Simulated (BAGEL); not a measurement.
# HF/6-31G(d) (density fitting with qzvpp-jkfit, spherical functions) run of AlHSeClF (SMILES [F][Al]([Cl])[SeH])

Aim: the vertical ionisation energy of AlHSeClF at HF/6-31G* (density fitting with qzvpp-jkfit, spherical functions), from 2 runs. 

The results are computed with BAGEL 1.2.2.

2 further runs of the same task are left out: 2 set aside as unsound or not needed.

### 1 The structure to begin with

The species is AlHSeClF (5 atoms), meant as a singlet with charge 0. SMILES: `[F][Al]([Cl])[SeH]`. Geometry: relaxed at PBE0-D4/def2-TZVP. This is one conformer, not always the lowest.

Bond lengths: F1–Al2 1.639 Å, Al2–Cl3 2.075 Å, Al2–Se4 2.288 Å, Se4–H5 1.471 Å. Angles: F1–Al2–Cl3 119.3°, F1–Al2–Se4 120.1°, Cl3–Al2–Se4 120.6°, Al2–Se4–H5 90.0°.

### 2 The energy at HF/6-31G(d) (density fitting with qzvpp-jkfit, spherical functions)

Contents of hf.json:

```json
{ "bagel": [

{
  "title": "molecule",
  "basis": "6-31gs.json",
  "df_basis": "qzvpp-jkfit",
  "angstrom": "true",
  "geometry": [
    { "atom": "F", "xyz": [      -0.980100,      -1.076700,       1.078400 ] },
    { "atom": "Al", "xyz": [       0.304900,      -0.385300,       0.331200 ] },
    { "atom": "Cl", "xyz": [       2.221200,      -1.013700,       0.819200 ] },
    { "atom": "Se", "xyz": [      -0.020900,       1.253900,      -1.231300 ] },
    { "atom": "H", "xyz": [      -1.475100,       1.148200,      -1.039000 ] }
  ]
},

{ "title": "hf" },

{ "title": "print", "file": "orbitals.molden", "orbitals": "true" }

]}
```

The basis set 6-31G* is read from a file made from the Basis Set Exchange's data (not shown).

Launch:

```sh
$ BAGEL_NUM_THREADS=1 BAGEL hf.json > hf.out
```

The program printed:

```text
* using 1 threads per process

  ===============================================================
  ===============================================================

  *** Geometry ***

  { "atom" : "F", "xyz" : [     -1.852121,     -2.034668,      2.037881 ] },
  { "atom" : "Al", "xyz" : [      0.576177,     -0.728111,      0.625877 ] },
  { "atom" : "Cl", "xyz" : [      4.197460,     -1.915615,      1.548064 ] },
  { "atom" : "Se", "xyz" : [     -0.039495,      2.369528,     -2.326820 ] },
  { "atom" : "H", "xyz" : [     -2.787535,      2.169784,     -1.963425 ] },

  Number of auxiliary basis functions:      617

  Since a DF basis is specified, we compute 2- and 3-index integrals:
    o Being stored without compression. Storage requirement is 0.035 GB

  Number of basis functions:       84
  Number of electrons      :       74

    * METHOD: MOLECULE                             0.43

  *** RHF ***

  === Nuclear Repulsion ===
   367.8300974957

      * DIIS with orbital gradients will be used.

  === RHF iteration (6-31gs.json) ===
      0      -3200.97895258          0.01595515           0.19
      1      -3201.08667855          0.01047914           0.18
      2      -3201.14114751          0.00092900           0.18
      3      -3201.14219762          0.00032699           0.16
      4      -3201.14229878          0.00008472           0.15
      5      -3201.14230692          0.00002161           0.13
      6      -3201.14230778          0.00000782           0.13
      7      -3201.14230793          0.00000180           0.13
      8      -3201.14230793          0.00000060           0.22
      9      -3201.14230793          0.00000021           0.15
     10      -3201.14230793          0.00000005           0.13
     11      -3201.14230793          0.00000001           0.13
     12      -3201.14230793          0.00000001           0.13
    * SCF iteration converged.

    * Permanent dipole moment:
           (    0.339518,    -0.230312,     0.201325) a.u.

    * METHOD: HF                                   2.39

    * METHOD: PRINT                                0.01

  ===============================================================
```

Wall time 3.3 s (1 thread of Arm Neoverse V2, shared host); peak memory 0.16 GiB.

### 3 The doublet cation at the same level

Contents of input.json:

```json
{ "bagel" : [

{
  "title" : "molecule",
  "basis" : "6-31gs.json",
  "df_basis" : "qzvpp-jkfit",
  "angstrom" : "true",
  "geometry" : [
    { "atom" : "F", "xyz" : [      -0.980100,      -1.076700,       1.078400 ] },
    { "atom" : "Al", "xyz" : [       0.304900,      -0.385300,       0.331200 ] },
    { "atom" : "Cl", "xyz" : [       2.221200,      -1.013700,       0.819200 ] },
    { "atom" : "Se", "xyz" : [      -0.020900,       1.253900,      -1.231300 ] },
    { "atom" : "H", "xyz" : [      -1.475100,       1.148200,      -1.039000 ] }
  ]
},

{
  "title" : "uhf",
  "charge" : 1,
  "nopen" : 1
},

{
  "title" : "print",
  "file" : "orbitals.molden",
  "orbitals" : "true"
}

]}
```

The basis set 6-31G* is read from a file made from the Basis Set Exchange's data (not shown).

Launch:

```sh
$ BAGEL_NUM_THREADS=1 BAGEL input.json > input.out
```

The program printed:

```text
* using 1 threads per process

  ===============================================================
  ===============================================================

  *** Geometry ***

  { "atom" : "F", "xyz" : [     -1.852121,     -2.034668,      2.037881 ] },
  { "atom" : "Al", "xyz" : [      0.576177,     -0.728111,      0.625877 ] },
  { "atom" : "Cl", "xyz" : [      4.197460,     -1.915615,      1.548064 ] },
  { "atom" : "Se", "xyz" : [     -0.039495,      2.369528,     -2.326820 ] },
  { "atom" : "H", "xyz" : [     -2.787535,      2.169784,     -1.963425 ] },

  Number of auxiliary basis functions:      617

  Since a DF basis is specified, we compute 2- and 3-index integrals:
    o Being stored without compression. Storage requirement is 0.035 GB

  Number of basis functions:       84
  Number of electrons      :       74

    * METHOD: MOLECULE                             0.40

  *** Open-shell HF ***

  === Nuclear Repulsion ===
   367.8300974957

      * DIIS with orbital gradients will be used.

  === UHF iteration (6-31gs.json) ===
      0      -3200.60989068          0.03336195           0.27
      1      -3200.73757202          0.02232938           0.27
      2      -3200.77714348          0.01424278           0.25
      3      -3200.80348262          0.00066440           0.25
      4      -3200.80371999          0.00019841           0.25
      5      -3200.80374647          0.00004385           0.26
      6      -3200.80375194          0.00001148           0.25
      7      -3200.80375385          0.00000351           0.25
      8      -3200.80375440          0.00000170           0.25
      9      -3200.80375467          0.00000091           0.25
     10      -3200.80375483          0.00000042           0.26
     11      -3200.80375487          0.00000023           0.25
     12      -3200.80375489          0.00000011           0.25
     13      -3200.80375489          0.00000005           0.25
     14      -3200.80375489          0.00000002           0.25
     15      -3200.80375489          0.00000001           0.25
    * SCF iteration converged.

    * S^2 (UHF) is 0.7596

    * Permanent dipole moment:
           (    0.981257,    -1.557163,     1.442659) a.u.

    * METHOD: UHF                                  4.36

    * METHOD: PRINT                                0.01

  ===============================================================
```

It took 5.1 s on 1 thread of Arm Neoverse V2, shared host; peak memory 0.16 GiB.

### 4 Summary of results

Level: HF/6-31G* (density fitting with qzvpp-jkfit, spherical functions).

| quantity | value |
| --- | --- |
| singlet AlHSeClF: total energy | -3201.14231 Eh |
| singlet AlHSeClF: dipole moment | 1.16 D |
| singlet AlHSeClF: HOMO energy | -10.37 eV |
| singlet AlHSeClF: LUMO energy | 1.87 eV |
| singlet AlHSeClF: HOMO–LUMO gap | 12.25 eV |
| doublet cation: total energy | -3200.80375 Eh |
| doublet cation: ⟨S²⟩ | 0.760 |
| vertical ionisation energy (to the doublet cation) | 9.212 eV |

What this shows: Removing an electron at fixed nuclei costs 9.21 eV (212 kcal/mol). The negative HOMO energy of the first species, 10.37 eV, lies 1.16 eV above that difference.
